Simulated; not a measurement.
**RbAl: what a guessed cell relaxes into**

The task: take a trial cell of RbAl to zero force and stress.

Computed with an electronic-structure code (DFT PBE, scalar-relativistic, plane waves, PAW, unless a step's input says otherwise).

## 1. Starting point

The structure is tetragonal, space group P4/mmm (No. 123). The conventional cell has a = 4.154 Å, b = 4.154 Å, c = 3.589 Å, α = 90.00°, β = 90.00°, γ = 90.00°. Around Rb (site symmetry 4/mmm) lie 4 Al at 2.94 Å. Al (site symmetry 4/mmm) is surrounded by 4 Rb at 2.94 Å.

Structure file:

```
Rb Al
1.0
     4.15429    0.00000    0.00000
     0.00000    4.15429    0.00000
     0.00000    0.00000    3.58873
Rb Al
1 1
Direct
  0.50000 0.50000 0.50000
  0.00000 0.00000 0.50000
```

A structure generator made this guess: random cell by space group and Wyckoff sites (P4/mmm, No. 123). Its size is a rough estimate.

## 2. A first look at the guess

The input, input.yaml:

```yaml
crystal:
  lattice:
    - [4.15428647, 0.0, 0.0]
    - [0.0, 4.15428647, 0.0]
    - [0.0, 0.0, 3.5887321]
  atoms:
    - { symbol: Rb, position: [0.5, 0.5, 0.5] }
    - { symbol: Al, position: [0.0, 0.0, 0.5] }
basis:
  ecutwfc: 420
kpoints:
  mp_grid: { grid: [4, 4, 6] }
hamiltonian:
  xc: pbe
scf:
  occupations: { method: gaussian, width: 0.1 }
  lower_state_search: "off"
output:
  forces: true
  stress: true
  eigenvalues: true
```

On the command line:

```console
dft run input.yaml --threads 1 --pin off --max-ram 2048MiB --backend cpu --events-out ev --progress --plain --runs-dir out
```

The program printed (excerpt; [...] marks lines left out):

```text
[...]
SCF converged after 6 iterations
Free energy (F): -3802.079986 eV
[...]
E sigma→0 (E₀):  -3802.075172 eV
Entropy (-TS):   -0.009627 eV (-4.814 meV/atom)
Fermi energy:    5.726002 eV
[...]
--- Forces (eV/Å), atoms counted from 1 ---
  atom   1  Rb    -0.00000000     0.00000000     0.00000000
  atom   2  Al    -0.00000000     0.00000000     0.00000000
[...]
--- Stress (GPa, compression-positive) ---
       15.781518       0.000000       0.000000
        0.000000      15.781518       0.000000
        0.000000       0.000000      -2.146040
  P = ⅓ Tr σ = 9.8057 GPa (98.057 kbar)
--- Band table (eV; the first three rows and the last of 24) ---
  k-point 0: bands = ["-22.2922", "-6.4814", "-6.4814", "-5.9385", "-0.2455", "6.7555", "8.0083", "8.3890", "8.3890", "10.3235"]
[...]
```

Run time: 1.9 s. Hardware: 1 thread of Arm Neoverse N1, shared host; peak memory 0.28 GiB.

The probe gives pressure 9.8 GPa, largest force 0.00 eV/Å, gap on this mesh none (metal). A guess like this is first relaxed loosely on the coarse mesh.

## 3. Rough relaxation on the coarse mesh

Edit input.yaml of step 2 so:

```diff
@@ -21 +21,6 @@
   eigenvalues: true
+relax:
+  adjacent_minimum: "off"
+  f_tol: 0.04
+  max_steps: 70
+  cell: { stress_tol: 0.4 }
```

On the command line:

```console
dft run input.yaml --threads 1 --pin off --max-ram 2048MiB --backend cpu --events-out ev --progress --plain --runs-dir out
```

The program printed:

```text
Warning: RAYON_NUM_THREADS=1 ignored (pool sized by the plan → 1); use --threads N
Engine: dft, aarch64-unknown-linux-gnu
Pseudopotentials: kind: paw
Pseudopotential: Rb, paw, valence charge 9, recommended cutoff 420 eV (normal), Rb.paw
Pseudopotential: Al, paw, valence charge 3, recommended cutoff 420 eV (normal), Al.paw
Functional definition: PBE
  parameter kappa = 0.804
  parameter beta = 0.06672455060314922
  exchange = pbe_x(kappa = kappa, mu = beta*pi^2/3)
  correlation = pbe_c(beta = beta)
Crystal: 2 atoms, lattice volume = 61.935 Å³
Basis set: ecut = 420 eV, 1203 PW (Γ), exchange–correlation on 60×60×48 points (8 copies of the dense FFT grid, shifted against one another)
Bands: 10, of which v1, the nominal top of the filled ones, is band 6 counted from 1 (5 counted from 0)
Symmetry: 16 space group operations
Space group: P4/mmm (ITA 123), of the structure as read, at distance tolerance 4.0e-5 Å
k-points: 24 of 96
Non-local potential: Rb, projectors of the file, l = 0: 3, l = 1: 2, l = 2: 2
Non-local potential: Al, projectors of the file, l = 0: 2, l = 1: 2, l = 2: 1
PAW form: soft (Blöchl's): semilocal exchange-correlation on the pseudo side does not see the compensation charge
PAW one-centre angular grid: Rb, 110 points (default); XC on 64 Gauss nodes
PAW one-centre angular grid: Al, 110 points (default); XC on 64 Gauss nodes
Initial density: superposition of atomic densities (neutral atoms: chi_scale 0, normalization atom), corrected by the library's trained network
Initial wavefunctions: pseudopotential atomic-orbital guess
Functional: x = pbe(κ = 0.804, μ = 0.2195149727645171), c = pbe(β = 0.06672455060314922)
SCF iter   1: F=—  HF=-3802.084353 eV  |F-HF|=—  |Δ(HF+E_count)|=         —  Δρ=3.60e-3  dr2=1.61e-2  ethr=1.77e-3  ⟨swp⟩=6.8  Hψ=1888  notcnv=0
preconditioner: auto → none  [insulator: Δε(μ)=0.420 eV  Ē_g=10.968 eV  σ=0.100 eV  W_gap=0.53  n_scr=6 (ndim 8)  ℏωp=14.9 eV  f_vac=0.000  D(μ)=1.76/eV (n_scr^D=10)  ε∞_Penn≈2.9]
SCF iter   2: F=—  HF=-3802.080038 eV  |F-HF|=—  |Δ(HF+E_count)|=   4.31e-3  Δρ=1.19e-3  dr2=1.42e-3  ethr=1.34e-4  ⟨swp⟩=1.3  Hψ=458  notcnv=0
SCF iter   3: F=—  HF=-3802.079957 eV  |F-HF|=—  |Δ(HF+E_count)|=   8.10e-5  Δρ=2.27e-4  dr2=2.57e-5  ethr=1.19e-5  ⟨swp⟩=2.4  Hψ=313  notcnv=0
SCF iter   4: F=—  HF=-3802.079983 eV  |F-HF|=—  |Δ(HF+E_count)|=   2.62e-5  Δρ=6.55e-5  dr2=1.97e-6  ethr=2.14e-7  ⟨swp⟩=2.2  Hψ=356  notcnv=0
iter 5 did not close the SCF: its close was put off for the readings that it lacked (scf_convergence_deferred on its scf_iter line)
SCF iter   5: F=-3802.079986 eV  HF=-3802.079986 eV  |F-HF|=1.23e-8  |Δ(HF+E_count)|=   2.34e-6  Δρ=7.91e-6  dr2=3.57e-8  ethr=1.64e-8  ⟨swp⟩=2.2  Hψ=360  notcnv=0
SCF iter   6: F=-3802.079986 eV  HF=-3802.079986 eV  |F-HF|=7.40e-10  |Δ(HF+E_count)|=   6.72e-9  Δρ=1.97e-6  dr2=1.69e-9  ethr=2.98e-10  ⟨swp⟩=4.5  Hψ=1307  notcnv=0
SCF 1 converged in 6 iterations: F = -3802.079986 eV  dr2 = 1.69e-9
relax step   1: F+E_penalty+E_count = -3802.07998557 eV  Δ(F+E_penalty+E_count) = +0.000e0 eV  max|allowed force component| = 7.642e-31 eV/Å  Δτ_max = 0.0000 Å  P = +9.806 GPa  Ω = 61.935 Å³  (6 SCF iters, dr2 threshold 1.00e-7 eV, accepted)
Crystal: 2 atoms, lattice volume = 67.576 Å³
Basis set: ecut = 420 eV, 1315 PW (Γ), exchange–correlation on 60×60×48 points (8 copies of the dense FFT grid, shifted against one another)
Initial density: handed on by an earlier stage of this run
Initial wavefunctions: those handed on with the density
iter 1 solved again at ethr=1.59e-4 eV; its pass at ethr=3.10e-3 eV (dr2=1.91e-2 eV) is discarded
SCF iter   1: F=—  HF=-3802.578336 eV  |F-HF|=—  |Δ(HF+E_count)|=         —  Δρ=2.99e-3  dr2=1.91e-2  ethr=1.59e-4  ⟨swp⟩=1.9  Hψ=2154  notcnv=0
preconditioner: auto → none  [insulator: Δε(μ)=0.110 eV  Ē_g=10.960 eV  σ=0.100 eV  W_gap=0.51  n_scr=10 (ndim 8)  ℏωp=14.3 eV  f_vac=0.000  D(μ)=2.14/eV (n_scr^D=18)  ε∞_Penn≈2.7]
SCF iter   2: F=—  HF=-3802.570312 eV  |F-HF|=—  |Δ(HF+E_count)|=   8.02e-3  Δρ=6.70e-4  dr2=3.43e-4  ethr=1.59e-4  ⟨swp⟩=2.6  Hψ=344  notcnv=0
SCF iter   3: F=—  HF=-3802.570268 eV  |F-HF|=—  |Δ(HF+E_count)|=   4.39e-5  Δρ=2.89e-4  dr2=4.86e-5  ethr=2.86e-6  ⟨swp⟩=2.2  Hψ=377  notcnv=0  defer=1
SCF iter   4: F=—  HF=-3802.570288 eV  |F-HF|=—  |Δ(HF+E_count)|=   2.02e-5  Δρ=2.92e-5  dr2=4.80e-7  ethr=4.05e-7  ⟨swp⟩=2.5  Hψ=389  notcnv=0  defer=1
SCF iter   5: F=-3802.570288 eV  HF=-3802.570288 eV  |F-HF|=2.51e-9  |Δ(HF+E_count)|=   3.16e-7  Δρ=3.76e-6  dr2=1.04e-8  ethr=1.67e-9  ⟨swp⟩=7.0  Hψ=1432  notcnv=0
SCF 2 converged in 5 iterations: F = -3802.570288 eV  dr2 = 1.04e-8
relax step   2: F+E_penalty+E_count = -3802.57028822 eV  Δ(F+E_penalty+E_count) = -4.903e-1 eV  max|allowed force component| = 4.043e-30 eV/Å  Δτ_max = 0.0000 Å  P = +6.051 GPa  Ω = 67.576 Å³  energy of the carried Pulay correction = -3.997e-4 eV  (5 SCF iters, dr2 threshold 2.00e-7 eV, accepted)
Crystal: 2 atoms, lattice volume = 73.224 Å³
Basis set: ecut = 420 eV, 1427 PW (Γ), exchange–correlation on 60×60×48 points (8 copies of the dense FFT grid, shifted against one another)
iter 1 solved again at ethr=1.72e-4 eV; its pass at ethr=3.10e-3 eV (dr2=2.06e-2 eV) is discarded
SCF iter   1: F=—  HF=-3802.902353 eV  |F-HF|=—  |Δ(HF+E_count)|=         —  Δρ=3.14e-3  dr2=2.01e-2  ethr=1.72e-4  ⟨swp⟩=2.0  Hψ=2125  notcnv=0
preconditioner: auto → Kerker (q_TF=auto, 2.018 Å⁻¹)  [metal: Δε(μ)=0.014 eV  Ē_g=10.938 eV  σ=0.100 eV  W_gap=0.08  n_scr=10 (ndim 8)  ℏωp=13.7 eV  f_vac=0.000  D(μ)=3.22/eV (n_scr^D=30)]
SCF iter   2: F=—  HF=-3802.898176 eV  |F-HF|=—  |Δ(HF+E_count)|=   4.18e-3  Δρ=1.85e-3  dr2=8.60e-3  ethr=1.67e-4  ⟨swp⟩=1.0  Hψ=240  notcnv=0
SCF iter   3: F=—  HF=-3802.895065 eV  |F-HF|=—  |Δ(HF+E_count)|=   3.11e-3  Δρ=5.03e-4  dr2=3.34e-4  ethr=7.17e-5  ⟨swp⟩=2.1  Hψ=304  notcnv=0
SCF iter   4: F=—  HF=-3802.895013 eV  |F-HF|=—  |Δ(HF+E_count)|=   5.21e-5  Δρ=1.12e-4  dr2=2.35e-5  ethr=2.78e-6  ⟨swp⟩=2.2  Hψ=387  notcnv=0
SCF iter   5: F=—  HF=-3802.894970 eV  |F-HF|=—  |Δ(HF+E_count)|=   4.31e-5  Δρ=3.41e-5  dr2=1.71e-6  ethr=1.96e-7  ⟨swp⟩=2.2  Hψ=352  notcnv=0
SCF iter   6: F=-3802.894971 eV  HF=-3802.894971 eV  |F-HF|=4.60e-8  |Δ(HF+E_count)|=   6.93e-7  Δρ=8.75e-6  dr2=6.65e-8  ethr=1.67e-9  ⟨swp⟩=7.2  Hψ=1501  notcnv=0
SCF 3 converged in 6 iterations: F = -3802.894971 eV  dr2 = 6.65e-8
relax step   3: F+E_penalty+E_count = -3802.89497060 eV  Δ(F+E_penalty+E_count) = -3.247e-1 eV  max|allowed force component| = 2.288e-29 eV/Å  Δτ_max = 0.0000 Å  P = +3.663 GPa  Ω = 73.224 Å³  energy of the carried Pulay correction = -7.637e-4 eV  (6 SCF iters, dr2 threshold 2.00e-7 eV, accepted)
Crystal: 2 atoms, lattice volume = 77.897 Å³
Basis set: ecut = 420 eV, 1515 PW (Γ), exchange–correlation on 60×60×48 points (8 copies of the dense FFT grid, shifted against one another)
iter 1 solved again at ethr=1.24e-4 eV; its pass at ethr=3.10e-3 eV (dr2=1.48e-2 eV) is discarded
SCF iter   1: F=—  HF=-3803.156070 eV  |F-HF|=—  |Δ(HF+E_count)|=         —  Δρ=2.64e-3  dr2=1.50e-2  ethr=1.24e-4  ⟨swp⟩=1.0  Hψ=2144  notcnv=0
preconditioner: auto → Kerker (q_TF=auto, 1.998 Å⁻¹)  [metal: Δε(μ)=0.014 eV  Ē_g=10.969 eV  σ=0.100 eV  W_gap=0.08  n_scr=10 (ndim 8)  ℏωp=13.3 eV  f_vac=0.000  D(μ)=3.27/eV (n_scr^D=30)]
SCF iter   2: F=—  HF=-3803.153372 eV  |F-HF|=—  |Δ(HF+E_count)|=   2.70e-3  Δρ=1.57e-3  dr2=6.34e-3  ethr=1.24e-4  ⟨swp⟩=1.0  Hψ=240  notcnv=0
SCF iter   3: F=—  HF=-3803.151193 eV  |F-HF|=—  |Δ(HF+E_count)|=   2.18e-3  Δρ=3.34e-4  dr2=2.41e-4  ethr=5.29e-5  ⟨swp⟩=2.0  Hψ=284  notcnv=0
SCF iter   4: F=—  HF=-3803.151123 eV  |F-HF|=—  |Δ(HF+E_count)|=   6.99e-5  Δρ=1.03e-4  dr2=1.81e-5  ethr=2.01e-6  ⟨swp⟩=2.0  Hψ=290  notcnv=0
SCF iter   5: F=—  HF=-3803.151044 eV  |F-HF|=—  |Δ(HF+E_count)|=   7.87e-5  Δρ=2.73e-5  dr2=1.19e-6  ethr=1.51e-7  ⟨swp⟩=2.8  Hψ=399  notcnv=0
SCF iter   6: F=-3803.151045 eV  HF=-3803.151045 eV  |F-HF|=3.16e-8  |Δ(HF+E_count)|=   3.38e-7  Δρ=6.95e-6  dr2=6.14e-8  ethr=1.67e-9  ⟨swp⟩=7.1  Hψ=1508  notcnv=0
SCF 4 converged in 6 iterations: F = -3803.151045 eV  dr2 = 6.14e-8
relax step   4: F+E_penalty+E_count = -3803.15104472 eV  Δ(F+E_penalty+E_count) = -2.561e-1 eV  max|allowed force component| = 6.508e-30 eV/Å  Δτ_max = 0.0000 Å  P = +1.750 GPa  Ω = 77.897 Å³  energy of the carried Pulay correction = -1.034e-3 eV  (6 SCF iters, dr2 threshold 2.00e-7 eV, accepted)
Crystal: 2 atoms, lattice volume = 78.965 Å³
Basis set: ecut = 420 eV, 1567 PW (Γ), exchange–correlation on 60×60×48 points (8 copies of the dense FFT grid, shifted against one another)
iter 1 solved again at ethr=1.34e-5 eV; its pass at ethr=3.10e-3 eV (dr2=1.60e-3 eV) is discarded
SCF iter   1: F=—  HF=-3803.365903 eV  |F-HF|=—  |Δ(HF+E_count)|=         —  Δρ=1.08e-3  dr2=1.78e-3  ethr=1.34e-5  ⟨swp⟩=2.2  Hψ=2316  notcnv=0
preconditioner: auto → none  [insulator: Δε(μ)=0.135 eV  Ē_g=10.443 eV  σ=0.100 eV  W_gap=0.65  n_scr=10 (ndim 8)  ℏωp=12.5 eV  f_vac=0.000  D(μ)=1.94/eV (n_scr^D=10)  ε∞_Penn≈2.4]
SCF iter   2: F=—  HF=-3803.365575 eV  |F-HF|=—  |Δ(HF+E_count)|=   3.28e-4  Δρ=4.41e-4  dr2=1.91e-4  ethr=1.34e-5  ⟨swp⟩=2.0  Hψ=283  notcnv=0
SCF iter   3: F=—  HF=-3803.365612 eV  |F-HF|=—  |Δ(HF+E_count)|=   3.64e-5  Δρ=1.33e-4  dr2=1.20e-5  ethr=1.59e-6  ⟨swp⟩=2.5  Hψ=374  notcnv=0
SCF iter   4: F=—  HF=-3803.365620 eV  |F-HF|=—  |Δ(HF+E_count)|=   8.01e-6  Δρ=2.43e-5  dr2=3.82e-7  ethr=1.00e-7  ⟨swp⟩=2.7  Hψ=385  notcnv=0
SCF iter   5: F=-3803.365620 eV  HF=-3803.365620 eV  |F-HF|=5.99e-9  |Δ(HF+E_count)|=   2.64e-7  Δρ=2.95e-6  dr2=6.63e-9  ethr=1.67e-9  ⟨swp⟩=5.8  Hψ=1280  notcnv=0
SCF 5 converged in 5 iterations: F = -3803.365620 eV  dr2 = 6.63e-9
relax step   5: F+E_penalty+E_count = -3803.36562010 eV  Δ(F+E_penalty+E_count) = -2.146e-1 eV  max|allowed force component| = 1.017e-29 eV/Å  Δτ_max = 0.0000 Å  P = +0.737 GPa  Ω = 78.965 Å³  energy of the carried Pulay correction = -1.071e-3 eV  (5 SCF iters, dr2 threshold 2.00e-7 eV, accepted)
Crystal: 2 atoms, lattice volume = 78.068 Å³
Basis set: ecut = 420 eV, 1519 PW (Γ), exchange–correlation on 60×60×48 points (8 copies of the dense FFT grid, shifted against one another)
iter 1 solved again at ethr=6.95e-5 eV; its pass at ethr=3.10e-3 eV (dr2=8.34e-3 eV) is discarded
SCF iter   1: F=—  HF=-3803.473465 eV  |F-HF|=—  |Δ(HF+E_count)|=         —  Δρ=2.10e-3  dr2=8.60e-3  ethr=6.95e-5  ⟨swp⟩=1.6  Hψ=2212  notcnv=0
preconditioner: auto → none  [insulator: Δε(μ)=0.125 eV  Ē_g=10.636 eV  σ=0.100 eV  W_gap=0.59  n_scr=8 (ndim 8)  ℏωp=12.6 eV  f_vac=0.000  D(μ)=1.12/eV (n_scr^D=4)  ε∞_Penn≈2.4]
SCF iter   2: F=—  HF=-3803.470799 eV  |F-HF|=—  |Δ(HF+E_count)|=   2.67e-3  Δρ=7.10e-4  dr2=6.96e-4  ethr=6.95e-5  ⟨swp⟩=1.9  Hψ=283  notcnv=0
SCF iter   3: F=—  HF=-3803.470633 eV  |F-HF|=—  |Δ(HF+E_count)|=   1.65e-4  Δρ=1.57e-4  dr2=2.78e-5  ethr=5.80e-6  ⟨swp⟩=2.1  Hψ=313  notcnv=0
SCF iter   4: F=—  HF=-3803.470714 eV  |F-HF|=—  |Δ(HF+E_count)|=   8.06e-5  Δρ=3.90e-5  dr2=8.99e-7  ethr=2.31e-7  ⟨swp⟩=2.5  Hψ=396  notcnv=0
SCF iter   5: F=-3803.470715 eV  HF=-3803.470715 eV  |F-HF|=6.10e-8  |Δ(HF+E_count)|=   7.14e-7  Δρ=9.54e-6  dr2=6.43e-8  ethr=1.67e-9  ⟨swp⟩=6.5  Hψ=1367  notcnv=0
SCF 6 converged in 5 iterations: F = -3803.470715 eV  dr2 = 6.43e-8
relax step   6: F+E_penalty+E_count = -3803.47071456 eV  Δ(F+E_penalty+E_count) = -1.051e-1 eV  max|allowed force component| = 8.628e-31 eV/Å  Δτ_max = 0.0000 Å  P = +0.616 GPa  Ω = 78.068 Å³  energy of the carried Pulay correction = -9.940e-4 eV  (5 SCF iters, dr2 threshold 2.00e-7 eV, accepted)
Crystal: 2 atoms, lattice volume = 82.686 Å³
Basis set: ecut = 420 eV, 1595 PW (Γ), exchange–correlation on 60×60×48 points (8 copies of the dense FFT grid, shifted against one another)
iter 1 solved again at ethr=1.68e-5 eV; its pass at ethr=3.10e-3 eV (dr2=2.02e-3 eV) is discarded
SCF iter   1: F=—  HF=-3803.490669 eV  |F-HF|=—  |Δ(HF+E_count)|=         —  Δρ=9.33e-4  dr2=2.03e-3  ethr=1.68e-5  ⟨swp⟩=2.5  Hψ=2303  notcnv=0
preconditioner: auto → none  [insulator: Δε(μ)=0.241 eV  Ē_g=5.122 eV  σ=0.100 eV  W_gap=0.78  n_scr=8 (ndim 8)  ℏωp=8.2 eV  f_vac=0.000  D(μ)=0.92/eV (n_scr^D=4)  ε∞_Penn≈3.5]
SCF iter   2: F=—  HF=-3803.490055 eV  |F-HF|=—  |Δ(HF+E_count)|=   6.14e-4  Δρ=2.83e-4  dr2=1.21e-4  ethr=1.68e-5  ⟨swp⟩=1.9  Hψ=283  notcnv=0
SCF iter   3: F=—  HF=-3803.490190 eV  |F-HF|=—  |Δ(HF+E_count)|=   1.36e-4  Δρ=7.81e-5  dr2=8.17e-6  ethr=1.01e-6  ⟨swp⟩=2.4  Hψ=370  notcnv=0
SCF iter   4: F=—  HF=-3803.490192 eV  |F-HF|=—  |Δ(HF+E_count)|=   2.20e-6  Δρ=1.76e-5  dr2=2.88e-7  ethr=6.81e-8  ⟨swp⟩=2.5  Hψ=341  notcnv=0
SCF iter   5: F=-3803.490193 eV  HF=-3803.490193 eV  |F-HF|=9.78e-9  |Δ(HF+E_count)|=   2.83e-7  Δρ=3.89e-6  dr2=1.44e-8  ethr=1.67e-9  ⟨swp⟩=5.4  Hψ=1306  notcnv=0
SCF 7 converged in 5 iterations: F = -3803.490193 eV  dr2 = 1.44e-8
relax step   7: F+E_penalty+E_count = -3803.49019270 eV  Δ(F+E_penalty+E_count) = -1.948e-2 eV  max|allowed force component| = 5.399e-30 eV/Å  Δτ_max = 0.0000 Å  P = -0.145 GPa  Ω = 82.686 Å³  energy of the carried Pulay correction = -1.246e-3 eV  (5 SCF iters, dr2 threshold 2.00e-7 eV, accepted)
Basis set: ecut = 420 eV, 1595 PW (Γ), exchange–correlation on 72×72×48 points (8 copies of the dense FFT grid, shifted against one another)
Initial wavefunctions: pseudopotential atomic-orbital guess (no wavefunctions were taken with the density)
iter 1 solved again at ethr=2.49e-6 eV; its pass at ethr=3.10e-3 eV (dr2=2.99e-4 eV) is discarded
SCF iter   1: F=—  HF=-3803.510174 eV  |F-HF|=—  |Δ(HF+E_count)|=         —  Δρ=3.02e-4  dr2=4.93e-5  ethr=2.49e-6  ⟨swp⟩=3.2  Hψ=2643  notcnv=0
preconditioner: auto → none  [insulator: Δε(μ)=0.241 eV  Ē_g=5.103 eV  σ=0.100 eV  W_gap=0.78  n_scr=8 (ndim 8)  ℏωp=8.2 eV  f_vac=0.000  D(μ)=0.92/eV (n_scr^D=4)  ε∞_Penn≈3.6]
SCF iter   2: F=—  HF=-3803.510315 eV  |F-HF|=—  |Δ(HF+E_count)|=   1.41e-4  Δρ=1.50e-4  dr2=3.13e-6  ethr=4.11e-7  ⟨swp⟩=2.0  Hψ=290  notcnv=0
SCF iter   3: F=—  HF=-3803.510363 eV  |F-HF|=—  |Δ(HF+E_count)|=   4.87e-5  Δρ=5.99e-5  dr2=3.91e-7  ethr=2.60e-8  ⟨swp⟩=2.6  Hψ=338  notcnv=0
SCF iter   4: F=—  HF=-3803.510373 eV  |F-HF|=—  |Δ(HF+E_count)|=   9.28e-6  Δρ=6.88e-6  dr2=8.81e-9  ethr=3.25e-9  ⟨swp⟩=2.0  Hψ=351  notcnv=0
SCF iter   5: F=-3803.510373 eV  HF=-3803.510373 eV  |F-HF|=1.80e-9  |Δ(HF+E_count)|=   1.33e-7  Δρ=8.81e-7  dr2=2.78e-10  ethr=1.07e-11  ⟨swp⟩=7.2  Hψ=1403  notcnv=0
SCF 8 converged in 5 iterations: F = -3803.510373 eV  dr2 = 2.78e-10
relax step   8: F+E_penalty+E_count = -3803.51037279 eV  Δ(F+E_penalty+E_count) = -2.018e-2 eV  max|allowed force component| = 5.300e-30 eV/Å  Δτ_max = 0.0000 Å  P = +0.023 GPa  Ω = 82.686 Å³  stress off target by 2.25e-1 GPa  SCF on the basis re-selected at this cell (its energy is not comparable with the rows above)  (5 SCF iters)
basis re-selected at this cell: Δ(F+E_penalty+E_count) = -2.018e-2 eV, ΔP = +0.168 GPa vs the last step (what re-selecting the basis moved, of the pressure what is left beyond the Pulay correction that the steps carried, after the strain that the cell walked since its last selection, with what the two solves' SCF thresholds leave and, on support functions, any second-order correction that the steps lacked; it is no measure of the basis error at this ecutwfc). The dense FFT grid was sized anew with the basis: this SCF ran on 36×36×24 points, the steps before it on 30×30×24, so part of this shift can come from that change (see relax.cell in the input reference). This SCF's stress stands 2.25e-1 GPa from its target on what of the cell is left free (relax.cell.stress_tol is 4.00e-1 GPa) and its largest allowed force component is 5.30e-30 eV/Å (relax.f_tol is 4.00e-2 eV/Å): within both
SCF converged after 5 iterations
Free energy (F): -3803.510373 eV
Harris-Foulkes:  -3803.510373 eV  (|F-HF|=1.80e-9)
Internal energy: -3803.505777 eV  (E = F + TS)
E sigma→0 (E₀):  -3803.508075 eV
Entropy (-TS):   -0.004595 eV (-2.298 meV/atom)
Fermi energy:    3.767716 eV
--- Per-component energies (eV) ---
  E_band       = -99.062714
  E_kinetic    = 210.766689
  E_local      = -668.627301  (includes V_loc(G=0)·N_el)
  E_nonlocal   = 184.538025
  E_hartree    = 188.369482
  E_xc         = -167.437800
  E_vxc        = -162.025342  (∫ρ·V_xc dr)
  E_paw        = -3085.114566  (= ΣΔE_a)
  E_vpaw       = -40.453799  (= ΣTr[D̂ρ^β])
  E_aug_tail   = -0.000003  (compensation charges beyond the density's cutoff)
  E_ewald      = -466.000304
  E_smearing   = -0.004595  (= −TS)
  E_closure    = 0.000000  (closes the sum)
  Σ components = -3803.510373   (vs F -3803.510373, Δ=0.00e0)
--- Forces (eV/Å), atoms counted from 1 ---
  atom   1  Rb     0.00000000    -0.00000000     0.00000000
  atom   2  Al     0.00000000     0.00000000     0.00000000
  max |Σ_I F_I| component: 1.15e-29 eV/Å
--- Stress (GPa, compression-positive) ---
       -0.078498      -0.000000       0.000000
       -0.000000      -0.078498       0.000000
        0.000000       0.000000       0.224835
  P = ⅓ Tr σ = 0.0226 GPa (0.226 kbar)
--- Band table (eV; the first three rows and the last of 24) ---
  k-point 0: bands = ["-25.1180", "-9.1017", "-9.1017", "-7.8432", "-2.1231", "4.1325", "4.1325", "4.9659", "5.4286", "7.1833"]
  k-point 1: bands = ["-25.0151", "-8.9945", "-8.9945", "-8.6511", "-1.6725", "4.4845", "4.4845", "5.3871", "6.1956", "7.6323"]
  k-point 2: bands = ["-24.7981", "-10.0058", "-8.7685", "-8.7685", "-0.3673", "4.8093", "5.4337", "5.4337", "6.5968", "7.8010"]
  k-point 23: bands = ["-24.6819", "-10.5914", "-8.6768", "-8.6768", "1.7884", "2.7415", "5.1374", "5.1374", "5.8947", "5.8947"]
--- Relaxed structure (7 steps of the walk, 7 accepted, 1 SCFs on fresh bases) ---
  F+E_penalty+E_count = -3803.51037279 eV   max|allowed force component| = 5.300e-30 eV/Å   (the final SCF, on the basis selected at the relaxed cell)
  cell:  # Å, volume = 82.6863 Å³
    - [5.218219566203609, -2.426648456948914e-33, 0.0]
    - [-6.471062551863771e-33, 5.218219566203608, 0.0]
    - [0.0, 0.0, 3.0366102225022344]
  atoms:
    - { symbol: Rb, position: [0.5, 0.5, 0.5000000000000001] }
    - { symbol: Al, position: [-6.168514625310821e-36, 4.527350183714365e-36, 0.5000000000000001] }
```

It took 17 s on 1 thread of Arm Neoverse N1, shared host; peak memory 0.31 GiB.

Step by step:

| step | energy from step 1 (eV/cell) | largest force component (eV/Å) | pressure (GPa) | volume (Å³) |
| --- | --- | --- | --- | --- |
| 1 | 0.0000 | 0.0000 | 9.81 | 61.93 |
| 2 | -0.4903 | 0.0000 | 6.05 | 67.58 |
| 3 | -0.8150 | 0.0000 | 3.66 | 73.22 |
| 4 | -1.0711 | 0.0000 | 1.75 | 77.90 |
| 5 | -1.2856 | 0.0000 | 0.74 | 78.97 |
| 6 | -1.3907 | 0.0000 | 0.62 | 78.07 |
| 7 | -1.4102 | 0.0000 | -0.15 | 82.69 |
| 8 | -1.4304 | 0.0000 | 0.02 | 82.69 |

Step 1 is the start. Step 8 repeats the geometry before it on a plane-wave basis chosen anew for that cell, so its energy need not be comparable with the rows above.

|  | before | after | change |
| --- | --- | --- | --- |
| a (Å) | 4.154 | 5.218 | +25.6 % |
| b (Å) | 4.154 | 5.218 | +25.6 % |
| c (Å) | 3.589 | 3.037 | -15.4 % |
| volume (Å³/atom) | 30.97 | 41.34 | +33.5 % |
| shortest distance (Å) | 2.938 | 3.037 | +3.4 % |
| space group (0.01 Å) | P4/mmm | P4/mmm | same |

Forces and stress were held to the start's 16 operations: a distortion of lower symmetry was not tested.

(Part 1 of 2 ends here.)
